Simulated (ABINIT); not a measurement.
ZrB in ABINIT: convergence with tolvrs

Input of the first run (tolvrs 0.01); the others differ in this setting and in those tied to it:

run.abi

```
# Pseudopotentials
pp_dirpath "./"
pseudos "Zr.upf, B.upf"

# Structure
acell 3*1.0 Angstrom
rprim
     0.0000000000     2.3250000000     2.3250000000
     2.3250000000     0.0000000000     2.3250000000
     2.3250000000     2.3250000000     0.0000000000
ntypat 2
znucl 40 5
natom 2
typat 1 2
xred
     0.0000000000     0.0000000000     0.0000000000
     0.5000000000     0.5000000000     0.5000000000

# Plane-wave basis
ecut 38.0

# k points
kptopt 1
ngkpt 10 10 10
nshiftk 1
shiftk 0.0 0.0 0.0

# Exchange and correlation
ixc 15

# Bands and occupations
nband 12
occopt 4
tsmear 0.1 eV

# SCF cycle
nstep 100
tolvrs 0.01

# Output
iomode 3
prtwf 0
prtden 0
prteig 0
prtebands 0
enunit 2
```

Potentials or basis: PseudoDojo NC SR PBE v0.5 standard.

The run is started by

```bash
$ abinit run.abi > log 2>&1
```

Hardware: 1 thread of Arm Neoverse V1 (shared host).

```csv
tolvrs,energy less the tightest run (meV/atom),SCF cycles,CPU time (s),peak memory (GiB)
0.01,0.02,4,17,0.08
0.001,0.00,5,20,0.08
0.0001,0.00,6,23,0.08
1e-05,0.00,6,23,0.08
1e-06,0.00,7,25,0.08
1e-08,0.00,8,28,0.08
1e-10,0.00,8,28,0.08
1e-13,0.00,11,36,0.08
```

Against the tightest run, the energy stays within 1 meV/atom from 0.01 on. The tightest run that finished is the yardstick and may itself not be fully converged.
